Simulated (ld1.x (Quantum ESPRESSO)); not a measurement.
# Pseudopotential generation for Ta: PAW, PBE, part 2 of 2

Task: generate the file, and judge it by its errors in other configurations, its logarithmic derivatives, its ghosts and its cutoff.

ld1.x (Quantum ESPRESSO) 7.5; PBE, scalar-relativistic. The steps go on from the part before.

## 3. Transferability test

Ta.test.in reads:

```
 &input
   title='Ta', zed=73., rel=1, dft='PBE', iswitch=2,
   config='[Xe] 4f14 5d3 6s1 6p0'
 /
 &test
   file_pseudo='Ta.UPF', nconf=8,
   configts(1)='5d3 6s1 6p0',
   configts(2)='5d3 6s2 6p0',
   configts(3)='5d3 6s0 6p0',
   configts(4)='5d2 6s0 6p0',
   configts(5)='5d3 6s1.5 6p0',
   configts(6)='5d4 6s1 6p0',
   configts(7)='5d3 6s0 6p2',
   configts(8)='5d3 6s0 6p1'
 /
```

Started as:

```console
$ ld1.x < Ta.test.in > Ta.test.out
```

Ta.test.out, the pseudopotential blocks, each with the warnings that came before it:

```text
     ---------------------- Testing the pseudopotential ----------------------

     Ta
     scalar relativistic calculation

     atomic number is 73.00   valence charge is  5.00
     dft =SLA  PW   PBX  PBC   lsd =0 sic =0 latt =0  beta=0.20 tr2=1.0E-14
     mesh =1273 r(mesh) = 100.43799 xmin = -7.00 dx = 0.01250

     n l     nl             e AE (Ry)        e PS (Ry)    De AE-PS (Ry)
     3 2     5D   1( 3.00)       -0.77071       -0.77071        0.00000
     1 0     6S   1( 1.00)       -0.85403       -0.85403        0.00000
     2 1     6P   1( 0.00)       -0.48603       -0.48603        0.00000

     eps = 9.0E-17  iter =  3

     Etot =  -31208.505287 Ry,  -15604.252643 Ha, -424613.345757 eV
     Etotps =  -634.822414 Ry,    -317.411207 Ha,   -8637.198958 eV

     Ekin =      29.339696 Ry,      14.669848 Ha,     399.186899 eV
     Encl =     -40.534172 Ry,     -20.267086 Ha,    -551.495508 eV
     Ehrt =       6.204448 Ry,       3.102224 Ha,      84.415810 eV
     Ecxc =    -629.832386 Ry,    -314.916193 Ha,   -8569.306160 eV
     (Ecc =     -21.283804 Ry,     -10.641902 Ha,    -289.580911 eV)

     ---------------------- End of pseudopotential test ----------------------

     ---------------------- Testing the pseudopotential ----------------------

     Ta
     scalar relativistic calculation

     atomic number is 73.00   valence charge is  5.00
     dft =SLA  PW   PBX  PBC   lsd =0 sic =0 latt =0  beta=0.20 tr2=1.0E-14
     mesh =1273 r(mesh) = 100.43799 xmin = -7.00 dx = 0.01250

     n l     nl             e AE (Ry)        e PS (Ry)    De AE-PS (Ry)
     3 2     5D   1( 3.00)       -0.26390       -0.26357       -0.00033
     1 0     6S   1( 2.00)       -0.40000       -0.39992       -0.00008
     2 1     6P   1( 0.00)       -0.10225       -0.10229        0.00004

     eps = 2.6E-15  iter = 10

     Etot =  -31209.127623 Ry,  -15604.563811 Ha, -424621.813070 eV
     Etotps =  -635.444901 Ry,    -317.722450 Ha,   -8645.668313 eV
     dEtot_ae =      -0.622336 Ry
     dEtot_ps =      -0.622486 Ry,   Delta E=       0.000150 Ry

     Ekin =      29.972829 Ry,      14.986414 Ha,     407.801108 eV
     Encl =     -43.762433 Ry,     -21.881217 Ha,    -595.418238 eV
     Ehrt =       8.523629 Ry,       4.261814 Ha,     115.969880 eV
     Ecxc =    -630.178925 Ry,    -315.089462 Ha,   -8574.021063 eV
     (Ecc =     -21.283804 Ry,     -10.641902 Ha,    -289.580911 eV)

     ---------------------- End of pseudopotential test ----------------------

     ---------------------- Testing the pseudopotential ----------------------

     Ta
     scalar relativistic calculation

     atomic number is 73.00   valence charge is  5.00
     dft =SLA  PW   PBX  PBC   lsd =0 sic =0 latt =0  beta=0.20 tr2=1.0E-14
     mesh =1273 r(mesh) = 100.43799 xmin = -7.00 dx = 0.01250

     n l     nl             e AE (Ry)        e PS (Ry)    De AE-PS (Ry)
     3 2     5D   1( 3.00)       -1.34589       -1.34950        0.00360
     1 0     6S   1( 0.00)       -1.35483       -1.35630        0.00148
     2 1     6P   1( 0.00)       -0.92183       -0.92264        0.00081

     eps = 4.0E-17  iter =  7

     Etot =  -31207.404855 Ry,  -15603.702428 Ha, -424598.373628 eV
     Etotps =  -633.721095 Ry,    -316.860547 Ha,   -8622.214738 eV
     dEtot_ae =       1.100431 Ry
     dEtot_ps =       1.101320 Ry,   Delta E=      -0.000889 Ry

     Ekin =      27.549919 Ry,      13.774959 Ha,     374.835739 eV
     Encl =     -35.963013 Ry,     -17.981506 Ha,    -489.301714 eV
     Ehrt =       4.113108 Ry,       2.056554 Ha,      55.961687 eV
     Ecxc =    -629.421109 Ry,    -314.710554 Ha,   -8563.710449 eV
     (Ecc =     -21.283804 Ry,     -10.641902 Ha,    -289.580911 eV)

     ---------------------- End of pseudopotential test ----------------------

     Warning: n=3, l=2 expected 0 nodes, found 1
     ---------------------- Testing the pseudopotential ----------------------

     Ta
     scalar relativistic calculation

     atomic number is 73.00   valence charge is  5.00
     dft =SLA  PW   PBX  PBC   lsd =0 sic =0 latt =0  beta=0.20 tr2=1.0E-14
     mesh =1273 r(mesh) = 100.43799 xmin = -7.00 dx = 0.01250

     n l     nl             e AE (Ry)        e PS (Ry)    De AE-PS (Ry)
     3 2     5D   1( 2.00)       -2.14090       -2.17341        0.03251  !
     1 0     6S   1( 0.00)       -1.99759       -2.01199        0.01440  !
     2 1     6P   1( 0.00)       -1.47763       -1.48820        0.01057  !

     eps = 3.4E-18  iter =  7

     Etot =  -31205.670024 Ry,  -15602.835012 Ha, -424574.770038 eV
     Etotps =  -631.969786 Ry,    -315.984893 Ha,   -8598.386974 eV
     dEtot_ae =       2.835263 Ry
     dEtot_ps =       2.852628 Ry,   Delta E=      -0.017365 Ry

     Ekin =      21.206457 Ry,      10.603228 Ha,     288.528543 eV
     Encl =     -26.740310 Ry,     -13.370155 Ha,    -363.820447 eV
     Ehrt =       1.975305 Ry,       0.987652 Ha,      26.875388 eV
     Ecxc =    -628.411238 Ry,    -314.205619 Ha,   -8549.970458 eV
     (Ecc =     -21.283804 Ry,     -10.641902 Ha,    -289.580911 eV)

     ---------------------- End of pseudopotential test ----------------------

     ---------------------- Testing the pseudopotential ----------------------

     Ta
     scalar relativistic calculation

     atomic number is 73.00   valence charge is  5.00
     dft =SLA  PW   PBX  PBC   lsd =0 sic =0 latt =0  beta=0.20 tr2=1.0E-14
     mesh =1273 r(mesh) = 100.43799 xmin = -7.00 dx = 0.01250

     n l     nl             e AE (Ry)        e PS (Ry)    De AE-PS (Ry)
     3 2     5D   1( 3.00)       -0.50765       -0.50727       -0.00038
     1 0     6S   1( 1.50)       -0.62035       -0.62026       -0.00010
     2 1     6P   1( 0.00)       -0.28613       -0.28615        0.00002

     eps = 5.7E-16  iter = 11

     Etot =  -31208.873240 Ry,  -15604.436620 Ha, -424618.352018 eV
     Etotps =  -635.190476 Ry,    -317.595238 Ha,   -8642.206694 eV
     dEtot_ae =      -0.367953 Ry
     dEtot_ps =      -0.368062 Ry,   Delta E=       0.000108 Ry

     Ekin =      29.780314 Ry,      14.890157 Ha,     405.181818 eV
     Encl =     -42.303158 Ry,     -21.151579 Ha,    -575.563782 eV
     Ehrt =       7.347265 Ry,       3.673632 Ha,      99.964630 eV
     Ecxc =    -630.014898 Ry,    -315.007449 Ha,   -8571.789359 eV
     (Ecc =     -21.283804 Ry,     -10.641902 Ha,    -289.580911 eV)

     ---------------------- End of pseudopotential test ----------------------

     ---------------------- Testing the pseudopotential ----------------------

     Ta
     scalar relativistic calculation

     atomic number is 73.00   valence charge is  5.00
     dft =SLA  PW   PBX  PBC   lsd =0 sic =0 latt =0  beta=0.20 tr2=1.0E-14
     mesh =1273 r(mesh) = 100.43799 xmin = -7.00 dx = 0.01250

     n l     nl             e AE (Ry)        e PS (Ry)    De AE-PS (Ry)
     3 2     5D   1( 4.00)       -0.19436       -0.19265       -0.00171
     1 0     6S   1( 1.00)       -0.36482       -0.36590        0.00109
     2 1     6P   1( 0.00)       -0.08930       -0.09059        0.00129

     eps = 8.0E-15  iter =  9

     Etot =  -31208.973730 Ry,  -15604.486865 Ha, -424619.719258 eV
     Etotps =  -635.289057 Ry,    -317.644528 Ha,   -8643.547953 eV
     dEtot_ae =      -0.468444 Ry
     dEtot_ps =      -0.466643 Ry,   Delta E=      -0.001801 Ry

     Ekin =      31.021632 Ry,      15.510816 Ha,     422.070800 eV
     Encl =     -44.720947 Ry,     -22.360473 Ha,    -608.459477 eV
     Ehrt =       8.808515 Ry,       4.404257 Ha,     119.845949 eV
     Ecxc =    -630.398257 Ry,    -315.199128 Ha,   -8577.005225 eV
     (Ecc =     -21.283804 Ry,     -10.641902 Ha,    -289.580911 eV)

     ---------------------- End of pseudopotential test ----------------------

     ---------------------- Testing the pseudopotential ----------------------

     Ta
     scalar relativistic calculation

     atomic number is 73.00   valence charge is  5.00
     dft =SLA  PW   PBX  PBC   lsd =0 sic =0 latt =0  beta=0.20 tr2=1.0E-14
     mesh =1273 r(mesh) = 100.43799 xmin = -7.00 dx = 0.01250

     n l     nl             e AE (Ry)        e PS (Ry)    De AE-PS (Ry)
     3 2     5D   1( 3.00)       -0.44460       -0.44639        0.00179
     1 0     6S   1( 0.00)       -0.53050       -0.53078        0.00028
     2 1     6P   1( 2.00)       -0.19814       -0.19801       -0.00013

     eps = 8.6E-15  iter = 14

     Etot =  -31208.495905 Ry,  -15604.247952 Ha, -424613.218109 eV
     Etotps =  -634.812796 Ry,    -317.406398 Ha,   -8637.068099 eV
     dEtot_ae =       0.009382 Ry
     dEtot_ps =       0.009618 Ry,   Delta E=      -0.000236 Ry

     Ekin =      28.832374 Ry,      14.416187 Ha,     392.284430 eV
     Encl =     -41.366791 Ry,     -20.683395 Ha,    -562.823861 eV
     Ehrt =       7.685024 Ry,       3.842512 Ha,     104.560072 eV
     Ecxc =    -629.963403 Ry,    -314.981701 Ha,   -8571.088740 eV
     (Ecc =     -21.283804 Ry,     -10.641902 Ha,    -289.580911 eV)

     ---------------------- End of pseudopotential test ----------------------

     ---------------------- Testing the pseudopotential ----------------------

     Ta
     scalar relativistic calculation

     atomic number is 73.00   valence charge is  5.00
     dft =SLA  PW   PBX  PBC   lsd =0 sic =0 latt =0  beta=0.20 tr2=1.0E-14
     mesh =1273 r(mesh) = 100.43799 xmin = -7.00 dx = 0.01250

     n l     nl             e AE (Ry)        e PS (Ry)    De AE-PS (Ry)
     3 2     5D   1( 3.00)       -0.85894       -0.86074        0.00181
     1 0     6S   1( 0.00)       -0.91743       -0.91791        0.00048
     2 1     6P   1( 1.00)       -0.53871       -0.53873        0.00002

     eps = 5.7E-16  iter = 11

     Etot =  -31208.131980 Ry,  -15604.065990 Ha, -424608.266663 eV
     Etotps =  -634.448818 Ry,    -317.224409 Ha,   -8632.115917 eV
     dEtot_ae =       0.373306 Ry
     dEtot_ps =       0.373597 Ry,   Delta E=      -0.000290 Ry

     Ekin =      28.543406 Ry,      14.271703 Ha,     388.352819 eV
     Encl =     -39.131668 Ry,     -19.565834 Ha,    -532.413472 eV
     Ehrt =       5.848242 Ry,       2.924121 Ha,      79.569384 eV
     Ecxc =    -629.708797 Ry,    -314.854398 Ha,   -8567.624648 eV
     (Ecc =     -21.283804 Ry,     -10.641902 Ha,    -289.580911 eV)

     ---------------------- End of pseudopotential test ----------------------
```

Energies count from the reference configuration 5d3 6s1 6p0; the error is all-electron less pseudo. A star marks tests that logged a warning.

```csv
valence configuration,charge,ΔE all-electron (eV),error AE − PS (meV)
5d3 6s2 6p0,0,-8.467,+2.0
5d3 6s0 6p0,+2,14.972,-12
5d2 6s0 6p0 *,+3,38.576,-236
5d3 6s1.5 6p0,+0.5,-5.006,+1.5
5d4 6s1 6p0,0,-6.374,-25
5d3 6s0 6p2,0,0.128,-3.2
5d3 6s0 6p1,+1,5.079,-3.9
```

## 4. Scattering by logarithmic derivatives

Taken from the files of the generation run. The phase is arctan(r·u′/u) with u = r·R, unwrapped, with energies in Ry. A pole is an energy at which the radial function vanishes at the test radius. The pseudo phase is shifted by a multiple of π to meet the all-electron one at the reference energy. Levels narrower than the energy grid can be missing from the poles. Left out: p, where the overlap operator is not positive , so their phases aren't trusted. The last column is the largest difference on the grid between −1 and +1 Ry.

```tsv
channel	radius (bohr)	reference (Ry)	poles AE	poles PS	window around the reference with phases within 0.05 rad (Ry)	largest difference near zero (rad)
s	4.22	-0.85	-0.57, 2.40	-0.57, 2.42	below 4.1	0.002
d	4.22	-0.77	-0.70, 1.43, 4.99	-0.70, 1.49	below 2.3	0.014
```

Phases (rad) along the scan:

| E (Ry) | d AE | d PS | s AE | s PS |
| --- | --- | --- | --- | --- |
| -3.00 | 1.423 | 1.424 | 1.410 | 1.410 |
| -2.52 | 1.407 | 1.407 | 1.387 | 1.387 |
| -2.04 | 1.384 | 1.384 | 1.349 | 1.349 |
| -1.56 | 1.344 | 1.344 | 1.265 | 1.265 |
| -1.08 | 1.232 | 1.232 | 0.682 | 0.681 |
| -0.60 | -1.725 | -1.725 | -1.552 | -1.552 |
| -0.12 | -2.045 | -2.045 | -1.754 | -1.754 |
| 0.36 | -3.664 | -3.650 | -2.017 | -2.017 |
| 0.84 | -4.529 | -4.521 | -3.620 | -3.618 |
| 1.32 | -4.689 | -4.681 | -4.473 | -4.472 |
| 1.80 | -4.779 | -4.763 | -4.627 | -4.626 |
| 2.28 | -4.884 | -4.843 | -4.698 | -4.697 |
| 2.76 | -5.202 | -4.983 | -4.750 | -4.748 |
| 3.24 | -7.258 | -5.645 | -4.804 | -4.799 |
| 3.72 | -7.680 | -7.404 | -4.891 | -4.877 |
| 4.20 | -7.779 | -7.674 | -5.166 | -5.086 |
| 4.68 | -7.829 | -7.759 | -7.133 | -6.750 |

## 5. Cutoff and ghost test in a Bessel basis

This step uses the generator's waves and projectors in a separate script. Basis: spherical Bessel functions vanishing at 20 bohr, q² up to the cutoff; potential fixed at the reference.

No cutoffs are read. The overlap operator is not positive in p (lowest eigenvalue -0.238), so the test is not defined there. The ghost test is not conclusive.

## 6. Results

What follows sums up all 2 parts.

| quantity | value |
| --- | --- |
| cutoffs | not determined |
| bound ghosts | not determined |
| largest test error (AE − PS) | -236 meV, for 5d2 6s0 6p0 (this test logged a warning) |
| largest phase difference near zero energy, channels read | 0.014 rad |
| lowest eigenvalue of the overlap (Bessel basis) | -0.238 (p) |

What this shows: The overlap operator is not positive definite in p, so a plane-wave run would break down once the basis is large enough. The worst unpolarised test, 5d2 6s0 6p0, is off by 236 meV on 38.6 eV; by total energies transferability rates as poor. No cutoffs are read. Ghosts could not be judged. Near zero energy the phases of the channels with partial waves that could be evaluated agree within 0.014 rad. All of this concerns the isolated atom, not yet a solid.

Cost: the calculation behind this took 1.9 s of wall time on one thread of Arm Neoverse V2. The machine was shared with other jobs, which can slow a run.
